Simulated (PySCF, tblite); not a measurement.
**C2H9Al2Cl3Si: geometry, infrared bands and NMR shifts**

Aim: predict the infrared bands and NMR shifts of C2H9Al2Cl3Si (`C[C@@H]([SiH3])[Al-]1([Cl])[Cl+][AlH2-][Cl+]1`).

Computed with tblite 0.8.0 and PySCF 2.14.0, with density-fitted response routines of our own, on a single molecule in the gas phase. Atoms are numbered from 0 throughout.

## Step 1: Starting geometry

17 atoms, charge 0, multiplicity 1; geometry from: force field or distance geometry start.

Bonds of the start (Å): C0–C1 1.51, C1–Si2 1.84, C1–Al3 1.98, Al3–Cl4 2.20, Al3–Cl5 2.21, Cl5–Al6 2.21, Al6–Cl7 2.20, Cl7–Al3 2.19, C0–H8 1.12, C0–H9 1.10, C0–H10 1.12, C1–H11 1.13, Si2–H12 1.48, Si2–H13 1.48, Si2–H14 1.47, Al6–H15 1.59, Al6–H16 1.59.

## Step 2: Relaxing the molecule with GFN2-xTB

The job: settings as JSON, then the geometry in Å.

```
{"job": {"kind": "relax", "xc": "GFN2-xTB", "basis": "xTB"}, "charge": 0, "multiplicity": 1}
C     -1.159000     0.974600     1.060500
C     -1.065200    -0.441500     0.550600
Si    -2.314900    -0.855400    -0.738500
Al     0.802600    -0.719000    -0.050200
Cl     1.261800    -2.834800    -0.454000
Cl     2.318400     0.123700     1.319800
Al     3.356900     0.912500    -0.464200
Cl     1.454400     0.733800    -1.550000
H     -0.301300     1.144800     1.756000
H     -1.179300     1.699000     0.235700
H     -2.076200     1.022200     1.699100
H     -1.289200    -1.102300     1.435600
H     -2.430600    -2.317700    -0.901700
H     -3.631900    -0.405000    -0.226500
H     -2.082700    -0.168100    -2.012700
H      4.395500    -0.141400    -1.047500
H      3.933600     2.386600    -0.322900
```

Run with:

```
$ OMP_NUM_THREADS=1 python probes_run.py task.json out
```

The driver reads the jobs from task.json and runs them one after another.

The log of the run:

```text
step      E/eV     max force
  0    -724.30629    2.499
  1    -724.53821    1.920
  2    -724.70832    0.659
  3    -724.73333    0.414
  4    -724.76813    0.451
  5    -724.78534    0.570
  6    -724.81110    0.478
  7    -724.82594    0.285
  8    -724.83764    0.277
  9    -724.84739    0.311
 10    -724.85781    0.356
 11    -724.86652    0.267
 12    -724.87378    0.251
 13    -724.88050    0.215
 14    -724.88839    0.296
 15    -724.89681    0.269
 16    -724.90406    0.188
 17    -724.90981    0.192
 18    -724.91453    0.169
 19    -724.91811    0.171
 20    -724.92091    0.116
 21    -724.92363    0.149
 22    -724.92658    0.149
 23    -724.92972    0.153
 24    -724.93266    0.127
 25    -724.93525    0.125
 26    -724.93772    0.128
 27    -724.94038    0.137
 28    -724.94326    0.130
 29    -724.94633    0.166
 30    -724.94979    0.146
 31    -724.95398    0.157
 32    -724.95913    0.193
 33    -724.96520    0.205
 34    -724.97148    0.212
 35    -724.97653    0.189
 36    -724.97981    0.150
 37    -724.98235    0.158
 38    -724.98505    0.186
 39    -724.98795    0.174
 40    -724.99039    0.141
 41    -724.99201    0.087
 42    -724.99315    0.116
 43    -724.99431    0.157
 44    -724.99574    0.141
 45    -724.99749    0.080
 46    -724.99867    0.082
 47    -724.99999    0.112
 48    -725.00207    0.129
 49    -725.00486    0.143
 50    -725.00755    0.139
 51    -725.00964    0.118
 52    -725.01153    0.106
 53    -725.01378    0.113
 54    -725.01639    0.119
 55    -725.01882    0.108
 56    -725.02089    0.094
 57    -725.02292    0.117
 58    -725.02519    0.138
 59    -725.02787    0.106
 60    -725.03048    0.118
 61    -725.03205    0.099
 62    -725.03274    0.067
 63    -725.03356    0.066
 64    -725.03451    0.076
 65    -725.03588    0.095
 66    -725.03732    0.085
 67    -725.03869    0.096
 68    -725.03994    0.100
 69    -725.04135    0.089
 70    -725.04276    0.105
 71    -725.04395    0.073
 72    -725.04504    0.085
 73    -725.04636    0.100
 74    -725.04805    0.127
 75    -725.04968    0.121
 76    -725.05062    0.068
 77    -725.05111    0.049
 78    -725.05154    0.064
 79    -725.05221    0.069
 80    -725.05288    0.062
 81    -725.05358    0.066
 82    -725.05426    0.057
 83    -725.05493    0.064
 84    -725.05543    0.053
 85    -725.05576    0.049
 86    -725.05602    0.051
 87    -725.05631    0.050
 88    -725.05670    0.066
 89    -725.05711    0.064
 90    -725.05749    0.043
 91    -725.05781    0.039
 92    -725.05812    0.038
 93    -725.05839    0.041
 94    -725.05861    0.033
 95    -725.05878    0.029
 96    -725.05892    0.024
 97    -725.05904    0.022
 98    -725.05912    0.021
 99    -725.05918    0.020
100    -725.05923    0.016
101    -725.05929    0.017
102    -725.05936    0.020
103    -725.05944    0.020
104    -725.05951    0.020
105    -725.05956    0.017
106    -725.05959    0.016
107    -725.05962    0.010
108    -725.05964    0.009
```

Step by step: (not every step is listed)

```tsv
step	energy from step 0 (eV)	largest force (eV/Å)
0	0.0000	2.4993
1	-0.2319	1.9200
2	-0.4020	0.6594
3	-0.4270	0.4138
4	-0.4618	0.4510
5	-0.4791	0.5697
6	-0.5048	0.4777
7	-0.5196	0.2850
8	-0.5313	0.2769
17	-0.6035	0.1916
26	-0.6314	0.1276
35	-0.6702	0.1887
44	-0.6894	0.1407
53	-0.7075	0.1134
62	-0.7264	0.0669
71	-0.7377	0.0731
80	-0.7466	0.0623
89	-0.7508	0.0640
98	-0.7528	0.0211
103	-0.7532	0.0203
104	-0.7532	0.0203
105	-0.7533	0.0173
106	-0.7533	0.0161
107	-0.7533	0.0103
108	-0.7533	0.0085
```

Close pairs (by a distance rule), those that changed most:

```tsv
bond	before (Å)	after (Å)	change (Å)
Al3–Cl4	2.202	2.025	-0.177
Al3–Cl7	2.187	2.262	+0.075
C1–Si2	1.843	1.909	+0.067
Al6–H16	1.589	1.542	-0.047
Al6–H15	1.590	1.544	-0.047
Al3–Cl5	2.210	2.252	+0.042
Cl5–Al6	2.210	2.174	-0.035
C0–C1	1.508	1.539	+0.030
```

The next job starts from the end point, and lists it.

## Step 3: Harmonic vibrations with GFN2-xTB

The job: settings as JSON, then the geometry in Å.

```
{"job": {"kind": "ir", "xc": "GFN2-xTB", "basis": "xTB"}, "charge": 0, "multiplicity": 1}
C     -0.769363     1.058744     0.923498
C     -0.901954    -0.440118     0.602829
Si    -2.307869    -0.767283    -0.646871
Al     0.768199    -1.276448    -0.091581
Cl     1.110329    -3.195403    -0.640932
Cl     2.478456    -0.521730     1.163746
Al     2.889408     1.028653    -0.304458
Cl     1.508387     0.117982    -1.711596
H     -0.009738     1.235419     1.687904
H     -0.482536     1.624438     0.035693
H     -1.712012     1.467897     1.287506
H     -1.211576    -0.954058     1.524396
H     -2.448855    -2.213086    -0.837824
H     -3.562924    -0.216377    -0.124015
H     -2.008747    -0.124460    -1.932815
H      4.324965     0.807305    -0.827695
H      2.328831     2.380556     0.181229
```

The log of the run:

```text
mode    cm-1     km/mol
  1      10.4      0.08
  2      66.3      0.37
  3      67.3      0.53
  4      83.3      2.06
  5      94.1      1.56
  6     123.0      0.59
  7     132.6      2.32
  8     140.7      1.40
  9     173.9      1.73
 10     186.3      5.12
 11     209.3      2.57
 12     239.9      4.99
 13     276.4      2.89
 14     291.6     54.79
 15     350.6     26.69
 16     384.3      4.91
 17     386.1     23.34
 18     437.8     36.60
 19     468.6     30.66
 20     538.1     48.55
 21     560.1     99.71
 22     602.9    339.80
 23     632.2    163.78
 24     734.5    138.70
 25     764.9    461.54
 26     769.6    154.27
 27     785.7    177.21
 28     792.4    415.76
 29     947.5     34.74
 30     994.7     34.45
 31    1050.6     21.59
 32    1089.8     16.14
 33    1240.7      5.15
 34    1416.1      4.69
 35    1490.8      6.43
 36    1502.9      4.93
 37    1793.3    116.22
 38    1805.1    337.86
 39    2212.5    275.79
 40    2233.6    363.51
 41    2243.9    274.49
 42    2852.5     28.31
 43    2969.7     33.61
 44    2983.6     53.04
 45    2999.1     21.55
```

Which atoms move in the most intense modes:

```tsv
cm⁻¹	km/mol	atoms
603	339.8	H15 38 %, H16 35 %, Al3 11 %
765	461.5	H16 48 %, H15 43 %
786	177.2	H13 47 %, H12 24 %, H14 23 %
792	415.8	H13 39 %, H14 36 %, H12 13 %
1805	337.9	H16 59 %, H15 36 %
2212	275.8	H14 95 %
2234	363.5	H13 95 %
2244	274.5	H12 96 %
```

## Step 4: NMR shieldings: PBE0/pcSseg-1

Settings changed since step 3:

```diff
@@ -1,2 +1,2 @@
-{"job": {"kind": "ir", "xc": "GFN2-xTB", "basis": "xTB"}, "charge": 0, "multiplicity": 1}
+{"job": {"kind": "nmr", "xc": "PBE0", "basis": "pcSseg-1"}, "charge": 0, "multiplicity": 1}
 C     -0.769363     1.058744     0.923498
```

Level: GIAO PBE0/pcSseg-1 NMR shielding, non-relativistic, gas phase.

The log of the run:

```text
coarse grid: 17496 points
cycle   1  E = -2235.6988431900  dE =  5.961e-01  |g| = 4.690e-01  |ddm| = 3.787e+00
cycle   2  E = -2235.6828799944  dE =  1.596e-02  |g| = 5.402e-01  |ddm| = 1.072e+00
cycle   3  E = -2235.7581105569  dE = -7.523e-02  |g| = 6.649e-02  |ddm| = 6.089e-01
cycle   4  E = -2235.7591082463  dE = -9.977e-04  |g| = 2.896e-02  |ddm| = 1.017e-01
cycle   5  E = -2235.7592998693  dE = -1.916e-04  |g| = 5.593e-03  |ddm| = 3.435e-02
cycle   6  E = -2235.7593070358  dE = -7.167e-06  |g| = 1.716e-03  |ddm| = 7.872e-03
final grid: 141712 points
cycle   7  E = -2235.8007146304  dE = -3.977e-05  |g| = 7.212e-03  |ddm| = 2.466e-02
cycle   8  E = -2235.8007090509  dE =  5.579e-06  |g| = 7.984e-03  |ddm| = 1.310e-02
cycle   9  E = -2235.8007250311  dE = -1.598e-05  |g| = 1.083e-03  |ddm| = 7.947e-03
cycle  10  E = -2235.8007252770  dE = -2.459e-07  |g| = 2.961e-04  |ddm| = 1.270e-03
cycle  11  E = -2235.8007252991  dE = -2.210e-08  |g| = 4.421e-05  |ddm| = 3.220e-04
cycle  12  E = -2235.8007252995  dE = -4.638e-10  |g| = 1.189e-05  |ddm| = 6.471e-05
converged SCF energy = -2235.8007252995

GIAO shielding tensors (ppm)
atom      isotropic    diamagn.    paramagn.     s11        s22        s33       span
  0 C      172.069     248.978     -76.909    161.810    167.442    186.955     25.145
  1 C      183.584     254.557     -70.972    172.153    188.156    190.444     18.291
  2 Si     419.022     880.166    -461.145    382.868    398.673    475.524     92.656
  3 Al     424.012     796.163    -372.151    355.428    362.941    553.666    198.238
  4 Cl     929.281    1148.825    -219.545    851.138    923.221   1013.483    162.344
  5 Cl     901.168    1151.187    -250.018    794.097    906.664   1002.744    208.647
  6 Al     417.855     795.374    -377.518    363.350    383.956    506.260    142.911
  7 Cl     905.616    1152.390    -246.774    801.774    910.492   1004.581    202.807
  8 H       30.093      31.869      -1.776     24.446     29.710     36.121     11.675
  9 H       30.561      33.017      -2.457     26.212     30.446     35.025      8.814
 10 H       30.281      30.670      -0.389     24.653     27.902     38.287     13.634
 11 H       31.544      31.743      -0.199     27.578     28.539     38.515     10.937
 12 H       27.677      29.207      -1.530     23.129     26.799     33.105      9.976
 13 H       27.776      29.108      -1.332     23.989     25.150     34.189     10.200
 14 H       27.902      29.714      -1.812     23.833     27.776     32.097      8.264
 15 H       27.238      27.914      -0.677     23.669     23.929     34.116     10.446
 16 H       27.256      29.293      -2.037     23.537     25.569     32.662      9.124
```

It took 84 s on 1 thread of Arm Neoverse N1, shared host; peak memory 1.1 GiB.

Shifts follow as δ = σ(reference) − σ, with reference shieldings (ppm) from runs at the same level and on the same kind of geometry: 1H TMS 31.72, 13C TMS 186.9, 29Si TMS 349.2, 27Al AlH4- 490.0, 35Cl HCl 950. The references are single molecules in the gas phase. Shifts against hydride references such as AlH4− lie on their own scale. Atoms listed in one row are averaged.

```tsv
atoms	environment	σ (ppm)	δ (ppm)
C0	methyl carbon	172.1	14.9
C1	sp3 CH bonded to Al and Si	183.6	3.3
H15	hydrogen on an aluminium bonded to 2 Cl, in a 4-membered ring	27.24	4.48
H16	hydrogen on an aluminium bonded to 2 Cl, in a 4-membered ring	27.26	4.46
H12, H13, H14	hydrogen on a silicon bonded to C	27.79	3.93
H8, H9, H10	hydrogen on a methyl carbon	30.31	1.41
H11	hydrogen on an sp3 CH bonded to Al and Si	31.54	0.17
Si2	silicon bonded to C, 3 H	419.0	-69.9
Al6	aluminium bonded to 2 Cl, 2 H, in a 4-membered ring	417.9	72.1
Al3	aluminium bonded to C, 3 Cl, in a 4-membered ring	424.0	66.0
Cl5	chlorine bonded to 2 Al, in a 4-membered ring	901	49
Cl7	chlorine bonded to 2 Al, in a 4-membered ring	906	44
Cl4	chlorine bonded to Al	929	20
```

The run also stored atomic charges by several schemes (e):

```tsv
atoms	Mulliken	IAO	Hirshfeld	ESP fit
C0	-0.26	-0.40	-0.12	-0.30
C1	-0.88	-0.71	-0.25	-0.05
Si2	0.45	0.58	0.29	0.27
Al3	1.03	0.85	0.40	0.40
Cl4	-0.31	-0.32	-0.18	-0.22
Cl5	-0.34	-0.22	-0.02	-0.15
Al6	0.69	0.64	0.35	0.74
Cl7	-0.34	-0.23	-0.02	-0.16
```

Mayer bond orders: C0–C1 1.02, C1–Si2 0.91, C1–Al3 0.83, Al3–Cl4 1.09, Al3–Cl5 0.51, Cl5–Al6 0.55, Al6–Cl7 0.56, Cl7–Al3 0.48.

## Step 5: What came out

```
                                                              quantity                             value
                             strongest single infrared mode (GFN2-xTB)              765 cm⁻¹, 462 km/mol
                                          zero-point energy (GFN2-xTB)                     60.2 kcal/mol
                                13C shifts against TMS (PBE0/pcSseg-1)                     14.9, 3.3 ppm
1H shifts against TMS (PBE0/pcSseg-1, means over atoms taken as alike)  4.48, 4.46, 3.93, 1.41, 0.17 ppm
                               29Si shifts against TMS (PBE0/pcSseg-1)                         -69.9 ppm
                             27Al shifts against AlH4- (PBE0/pcSseg-1)                    72.1, 66.0 ppm
                               35Cl shifts against HCl (PBE0/pcSseg-1)                    49, 44, 20 ppm
```

**Reading.** Relaxing lowered the energy by 0.753 eV in 108 steps; the close pair that moved most is Al3–Cl4, from 2.202 to 2.025 Å. No mode is imaginary among the 45: a minimum at this level. The strongest single mode, at 765 cm⁻¹, moves mainly H16 and H15. Unscaled tight-binding wavenumbers are off by several per cent, some by more. Its intensities can rank the bands wrongly.
